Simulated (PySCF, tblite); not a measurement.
# C₁₀H₁₁N: geometry, infrared bands and NMR shifts

Wanted: the infrared bands and NMR shifts of C₁₀H₁₁N (`C/N=C/[C@]12[C@H]3[C@@H]4C5[C@H]3[C@H]1[C@@H]5[C@@H]42`), by calculation.

The runs use tblite 0.8.0 and PySCF 2.14.0, with density-fitted response routines of our own; the level of theory stands in each step. All values are computed, except where a source is named. Atoms are numbered from 0 throughout.

### 1 The molecule as given

22 atoms, charge 0, multiplicity 1; geometry from: force field or distance geometry start.

Bonds of the start (Å): C0–N1 1.45, N1–C2 1.27, C2–C3 1.44, C3–C4 1.46, C4–C5 1.46, C5–C6 1.47, C6–C7 1.45, C7–C8 1.47, C8–C9 1.48, C9–C10 1.47, C8–C3 1.44, C10–C3 1.47, C7–C4 1.46, C10–C5 1.46, C9–C6 1.46, C0–H11 1.12, C0–H12 1.11, C0–H13 1.10, C2–H14 1.11, C4–H15 1.06, C5–H16 1.06, C6–H17 1.06, C7–H18 1.06, C8–H19 1.05, C9–H20 1.06, C10–H21 1.05.

### 2 Geometry optimisation with GFN2-xTB

The job: settings as JSON, then the geometry in Å.

```
{"job": {"kind": "relax", "xc": "GFN2-xTB", "basis": "xTB"}, "charge": 0, "multiplicity": 1}
C      3.648500    -0.298900     0.237800
N      2.205000    -0.426800     0.245800
C      1.403000     0.443900    -0.214000
C     -0.021400     0.226800    -0.161600
C     -0.635500    -1.085500     0.034300
C     -1.508500    -0.524100     1.059000
C     -2.504600    -0.183800     0.026300
C     -1.631800    -0.751600    -0.984700
C     -0.978400     0.547400    -1.184400
C     -1.882600     1.117600    -0.167800
C     -0.898200     0.792000     0.871100
H      4.004600    -0.932600     1.094600
H      4.045200    -0.761100    -0.685500
H      4.007400     0.730800     0.370300
H      1.812000     1.377100    -0.665000
H     -0.116400    -2.002200     0.100900
H     -1.726600    -0.972600     1.995000
H     -3.543600    -0.354200     0.152700
H     -1.933700    -1.406800    -1.760800
H     -0.775300     0.976300    -2.121400
H     -2.392300     2.044000    -0.264200
H     -0.587100     1.463400     1.620000
```

Command:

```
> OMP_NUM_THREADS=1 python probes_run.py task.json out
```

One launch serves the whole session: the jobs run in the order shown.

The log of the run:

```text
step      E/eV     max force
  0    -809.71838    5.175
  1    -810.63731    2.875
  2    -811.18728    1.047
  3    -811.33428    0.484
  4    -811.35194    0.461
  5    -811.35777    0.311
  6    -811.36299    0.172
  7    -811.36903    0.171
  8    -811.37203    0.206
  9    -811.37755    0.204
 10    -811.38085    0.151
 11    -811.38335    0.099
 12    -811.38516    0.105
 13    -811.38703    0.104
 14    -811.38879    0.130
 15    -811.39053    0.115
 16    -811.39228    0.115
 17    -811.39432    0.131
 18    -811.39686    0.142
 19    -811.40002    0.214
 20    -811.40363    0.224
 21    -811.40743    0.160
 22    -811.41143    0.144
 23    -811.41557    0.132
 24    -811.41959    0.151
 25    -811.42297    0.151
 26    -811.42552    0.097
 27    -811.42750    0.096
 28    -811.42918    0.093
 29    -811.43051    0.117
 30    -811.43119    0.126
 31    -811.43201    0.059
 32    -811.43260    0.048
 33    -811.43328    0.067
 34    -811.43363    0.054
 35    -811.43390    0.033
 36    -811.43412    0.034
 37    -811.43445    0.042
 38    -811.43483    0.055
 39    -811.43519    0.046
 40    -811.43545    0.044
 41    -811.43568    0.042
 42    -811.43594    0.054
 43    -811.43627    0.063
 44    -811.43666    0.052
 45    -811.43712    0.068
 46    -811.43761    0.073
 47    -811.43802    0.052
 48    -811.43828    0.032
 49    -811.43846    0.043
 50    -811.43867    0.055
 51    -811.43897    0.059
 52    -811.43933    0.052
 53    -811.43964    0.036
 54    -811.43982    0.035
 55    -811.43994    0.028
 56    -811.44003    0.023
 57    -811.44011    0.017
 58    -811.44015    0.014
 59    -811.44017    0.012
 60    -811.44020    0.011
 61    -811.44022    0.010
```

Along the way: (not every step is listed)

```
step  energy from step 0 (eV)  largest force (eV/Å)
   0                   0.0000                5.1746
   1                  -0.9189                2.8748
   2                  -1.4689                1.0466
   3                  -1.6159                0.4839
   4                  -1.6336                0.4608
   5                  -1.6394                0.3114
   6                  -1.6446                0.1717
   7                  -1.6506                0.1712
   8                  -1.6536                0.2057
  12                  -1.6668                0.1054
  16                  -1.6739                0.1152
  20                  -1.6852                0.2238
  24                  -1.7012                0.1512
  28                  -1.7108                0.0932
  32                  -1.7142                0.0480
  36                  -1.7157                0.0341
  40                  -1.7171                0.0437
  44                  -1.7183                0.0519
  48                  -1.7199                0.0323
  52                  -1.7210                0.0524
  56                  -1.7216                0.0231
  57                  -1.7217                0.0172
  58                  -1.7218                0.0137
  59                  -1.7218                0.0119
  60                  -1.7218                0.0107
  61                  -1.7218                0.0097
```

Distances of close pairs at the start and the end, largest changes first:

```
  bond  before (Å)  after (Å)  change (Å)
 C3–C8       1.437      1.554      +0.117
 C6–C7       1.451      1.544      +0.092
C3–C10       1.468      1.556      +0.088
 C6–C9       1.455      1.544      +0.088
 C4–C5       1.459      1.543      +0.085
 C3–C4       1.462      1.545      +0.083
 C4–C7       1.464      1.543      +0.080
C5–C10       1.463      1.541      +0.079
```

The end geometry stands in the next job.

### 3 Vibrational analysis with GFN2-xTB

The job: settings as JSON, then the geometry in Å.

```
{"job": {"kind": "ir", "xc": "GFN2-xTB", "basis": "xTB"}, "charge": 0, "multiplicity": 1}
C      3.719886    -0.284714     0.101607
N      2.316158    -0.540830     0.116086
C      1.496170     0.391303    -0.079446
C      0.050152     0.167099    -0.061559
C     -0.679903    -1.185128     0.099343
C     -1.642458    -0.545872     1.122081
C     -2.609639    -0.168978    -0.020696
C     -1.642206    -0.800637    -1.044422
C     -0.928107     0.556429    -1.204409
C     -1.891491     1.188002    -0.180591
C     -0.929138     0.811108     0.962383
H      4.130890    -0.587604     1.065958
H      4.175096    -0.914640    -0.664258
H      3.974237     0.767789    -0.091548
H      1.806926     1.434316    -0.271188
H     -0.179107    -2.136909     0.212507
H     -1.929686    -0.986753     2.069097
H     -3.683839    -0.310050    -0.004660
H     -1.931120    -1.448859    -1.862949
H     -0.625371     1.003564    -2.143891
H     -2.382302     2.147604    -0.293924
H     -0.625558     1.463144     1.772845
```

The log of the run:

```text
mode    cm-1     km/mol
  1      46.8      1.24
  2     106.9      1.69
  3     130.0      4.07
  4     200.8     11.57
  5     341.3      5.68
  6     348.3      0.05
  7     365.4      0.28
  8     624.1      2.47
  9     644.4      0.07
 10     704.4      1.26
 11     725.8      0.15
 12     726.0      0.47
 13     858.2      3.61
 14     891.7      1.29
 15     908.4      0.09
 16     918.4      0.06
 17     919.3      0.03
 18     929.6      0.02
 19     936.5      0.05
 20     938.8      0.20
 21     960.5      0.37
 22     961.5      0.08
 23     977.3      1.25
 24    1036.6     16.84
 25    1044.9      0.11
 26    1061.1      1.26
 27    1072.4      3.04
 28    1083.2      0.17
 29    1111.3      0.02
 30    1118.0      0.66
 31    1121.4      1.84
 32    1138.8      0.17
 33    1139.2      0.92
 34    1153.5      2.11
 35    1154.6      7.21
 36    1162.7      0.10
 37    1163.8      0.01
 38    1168.5      1.60
 39    1204.9      0.05
 40    1207.1      1.81
 41    1224.2      0.02
 42    1224.4      0.02
 43    1225.6      0.15
 44    1307.5     10.40
 45    1368.3     34.59
 46    1391.6      6.04
 47    1459.9      2.12
 48    1474.9     13.25
 49    1740.4     75.00
 50    2770.8    132.40
 51    2870.8    102.48
 52    2980.1     19.57
 53    2996.9     33.08
 54    3013.4      3.54
 55    3020.2      9.96
 56    3022.2     43.76
 57    3024.9    131.25
 58    3028.8    177.53
 59    3035.2     80.50
 60    3055.8     45.22
```

Which atoms move in the most intense modes:

```
cm⁻¹  km/mol                                   atoms
1740    75.0                        C2 53 %, N1 44 %
2771   132.4                                H14 94 %
2871   102.5                                H13 93 %
3022    43.8  H17 34 %, H20 17 %, H18 15 %, H16 13 %
3025   131.2  H20 26 %, H17 17 %, H21 16 %, H19 16 %
3029   177.5  H16 33 %, H18 33 %, H21 13 %, H19 12 %
3035    80.5  H17 25 %, H20 15 %, H18 15 %, H16 15 %
3056    45.2                                H15 88 %
```

### 4 Nuclear shieldings: PBE0/pcSseg-1

Same as in step 3 but for these lines:

```diff
@@ -1,2 +1,2 @@
-{"job": {"kind": "ir", "xc": "GFN2-xTB", "basis": "xTB"}, "charge": 0, "multiplicity": 1}
+{"job": {"kind": "nmr", "xc": "PBE0", "basis": "pcSseg-1"}, "charge": 0, "multiplicity": 1}
 C      3.719886    -0.284714     0.101607
```

Level: GIAO PBE0/pcSseg-1 NMR shielding, non-relativistic, gas phase.

The log of the run:

```text
coarse grid: 18744 points
cycle   1  E = -441.5340641446  dE =  2.398e+00  |g| = 4.169e-01  |ddm| = 4.836e+00
cycle   2  E = -441.5024389213  dE =  3.163e-02  |g| = 5.858e-01  |ddm| = 1.412e+00
cycle   3  E = -441.5809211333  dE = -7.848e-02  |g| = 1.015e-01  |ddm| = 7.706e-01
cycle   4  E = -441.5825078033  dE = -1.587e-03  |g| = 5.538e-02  |ddm| = 1.248e-01
cycle   5  E = -441.5831565114  dE = -6.487e-04  |g| = 1.225e-02  |ddm| = 7.812e-02
cycle   6  E = -441.5831869474  dE = -3.044e-05  |g| = 3.655e-03  |ddm| = 1.746e-02
cycle   7  E = -441.5831902408  dE = -3.293e-06  |g| = 3.938e-04  |ddm| = 4.601e-03
final grid: 182168 points
cycle   8  E = -441.6528689948  dE = -6.777e-05  |g| = 9.842e-03  |ddm| = 9.910e-02
cycle   9  E = -441.6528519692  dE =  1.703e-05  |g| = 1.332e-02  |ddm| = 3.346e-02
cycle  10  E = -441.6528935265  dE = -4.156e-05  |g| = 1.130e-03  |ddm| = 1.820e-02
cycle  11  E = -441.6528938083  dE = -2.818e-07  |g| = 2.680e-04  |ddm| = 1.365e-03
cycle  12  E = -441.6528938230  dE = -1.470e-08  |g| = 1.010e-04  |ddm| = 3.317e-04
cycle  13  E = -441.6528938247  dE = -1.705e-09  |g| = 4.977e-05  |ddm| = 1.427e-04
cycle  14  E = -441.6528938253  dE = -5.591e-10  |g| = 8.104e-06  |ddm| = 5.404e-05
converged SCF energy = -441.6528938253

GIAO shielding tensors (ppm)
atom      isotropic    diamagn.    paramagn.     s11        s22        s33       span
  0 C      135.409     243.572    -108.164    108.559    119.217    178.450     69.891
  1 N     -101.531     325.121    -426.652   -463.976   -109.154    268.538    732.514
  2 C       22.028     247.427    -225.399    -75.253     42.508     98.828    174.080
  3 C      129.777     236.222    -106.445    113.664    135.250    140.417     26.754
  4 C      141.977     225.837     -83.859    113.778    154.500    157.654     43.875
  5 C      145.172     242.441     -97.269    121.288    153.205    161.024     39.736
  6 C      141.047     254.186    -113.139    116.011    152.723    154.408     38.397
  7 C      144.845     243.319     -98.474    120.776    153.222    160.538     39.762
  8 C      140.459     230.869     -90.410    112.806    152.137    156.434     43.628
  9 C      144.959     245.817    -100.857    120.061    155.606    159.211     39.150
 10 C      139.909     230.384     -90.475    111.980    151.064    156.682     44.702
 11 H       27.749      26.212       1.537     24.766     26.488     31.994      7.228
 12 H       27.741      26.138       1.603     24.746     26.494     31.982      7.235
 13 H       28.571      26.732       1.840     26.532     27.030     32.152      5.620
 14 H       23.826      29.455      -5.629     23.018     24.091     24.368      1.350
 15 H       27.446      29.412      -1.966     25.340     27.438     29.560      4.220
 16 H       28.002      31.757      -3.755     26.482     26.913     30.612      4.131
 17 H       27.835      35.328      -7.492     26.570     26.770     30.166      3.596
 18 H       27.995      31.996      -4.001     26.526     26.869     30.589      4.063
 19 H       27.875      30.400      -2.525     26.523     27.214     29.890      3.367
 20 H       27.921      32.736      -4.814     26.439     26.915     30.410      3.971
 21 H       27.895      30.170      -2.275     26.581     27.256     29.847      3.266
```

Run time: 54 s. Hardware: 1 thread of Intel Xeon Platinum 8375C at 2.90GHz, shared host; peak memory 1.1 GiB.

The references, computed at this level on geometries of the same kind, shield at (ppm): 1H TMS 31.72, 13C TMS 186.9, 15N NH3 267.7. Their shielding less the atom's gives the shift. The references are single molecules in the gas phase, so shifts against H2O, NH3, PH3, H3PO4 or CFCl3 are not on the usual liquid scales and can be off by tens of ppm. Atoms listed in one row are averaged.

```
        atoms                              environment  σ (ppm)  δ (ppm)  δ scaled to CDCl3
           C2                               C=N carbon     22.0    164.9              159.0
           C3          quaternary sp3 carbon in a ring    129.8     57.1               53.9
           C0                methyl carbon bonded to N    135.4     51.5               48.4
  C4, C8, C10                         sp3 CH in a ring    140.8     46.1               43.1
           C6                         sp3 CH in a ring    141.0     45.9               42.9
   C5, C7, C9                         sp3 CH in a ring    145.0     41.9               39.0
          H14                 hydrogen on a C=N carbon    23.83     7.89               7.54
H15, H19, H21          hydrogen on an sp3 CH in a ring    27.74     3.98               3.86
          H17          hydrogen on an sp3 CH in a ring    27.84     3.88               3.76
H16, H18, H20          hydrogen on an sp3 CH in a ring    27.97     3.74               3.64
H11, H12, H13  hydrogen on a methyl carbon bonded to N    28.02     3.70               3.59
           N1                           imine nitrogen   -101.5    369.3                  –
```

The scaled column applies a straight-line fit of computed shieldings to shifts measured in CDCl3 (root-mean-square error 0.16 ppm for H, 1.9 ppm for C).

The run also stored atomic charges by several schemes (e):

```
      atoms  Mulliken    IAO  Hirshfeld  ESP fit
         C0     -0.09  -0.30      -0.07    -0.31
         N1     -0.41  -0.27      -0.15    -0.43
         C2      0.19   0.02       0.04     0.54
         C3     -0.36   0.00       0.01    -0.28
C4, C8, C10      0.05  -0.13      -0.03    -0.04
 C5, C7, C9     -0.06  -0.13      -0.04     0.03
         C6     -0.07  -0.13      -0.04    -0.18
```

Mayer bond orders: C0–N1 0.99, N1–C2 1.96, C2–C3 1.06, C3–C4 0.93, C4–C5 0.93, C5–C6 0.96, C6–C7 0.96, C7–C8 0.93, C8–C9 0.94, C9–C10 0.93, C8–C3 0.93, C10–C3 0.93, C7–C4 0.93, C10–C5 0.93, C9–C6 0.96.

Ring of atoms C3, C4, C5, C10: NICS(0) 13.1, NICS(1) 12.1, NICS(1)zz 18.5 ppm (means of both faces; NICS(1) differs between them: 2.0 and 22.2).

The two faces differ (NICS(1)zz 29.7 and 7.3 ppm).

In rings of three or four atoms NICS is ruled by the nearby σ bonds, so it says little on aromaticity.

Ring of atoms C3, C4, C7, C8: NICS(0) 13.0, NICS(1) 12.1, NICS(1)zz 18.5 ppm (means of both faces; NICS(1) differs between them: 2.0 and 22.2).

The two faces differ (NICS(1)zz 29.7 and 7.3 ppm).

In rings of three or four atoms NICS is ruled by the nearby σ bonds, so it says little on aromaticity.

Ring of atoms C3, C8, C9, C10: NICS(0) 14.6, NICS(1) 12.6, NICS(1)zz 19.2 ppm (means of both faces; NICS(1) differs between them: 3.1 and 22.1).

The two faces differ (NICS(1)zz 8.1 and 30.3 ppm).

In rings of three or four atoms NICS is ruled by the nearby σ bonds, so it says little on aromaticity.

### 5 What came out

```
                                                               quantity                                    value
                              strongest single infrared mode (GFN2-xTB)                    3029 cm⁻¹, 178 km/mol
                                           zero-point energy (GFN2-xTB)                           113.7 kcal/mol
13C shifts against TMS (PBE0/pcSseg-1, means over atoms taken as alike)  164.9, 57.1, 51.5, 46.1, 45.9, 41.9 ppm
 1H shifts against TMS (PBE0/pcSseg-1, means over atoms taken as alike)         7.89, 3.98, 3.88, 3.74, 3.70 ppm
                                 15N shifts against NH3 (PBE0/pcSseg-1)                                369.3 ppm
```

**Reading.** The optimisation took 61 steps and gained 1.722 eV; among the close pairs (by a distance rule), C3–C8 changed most, from 1.437 to 1.554 Å. All 60 modes are real, so the xTB geometry is a minimum. Unscaled tight-binding wavenumbers are off by several per cent, some by more. Its intensities can rank the bands wrongly. At PBE0/pcSseg-1: Shielding is most anisotropic at N1 (span 733 ppm, paramagnetic term -427 ppm).
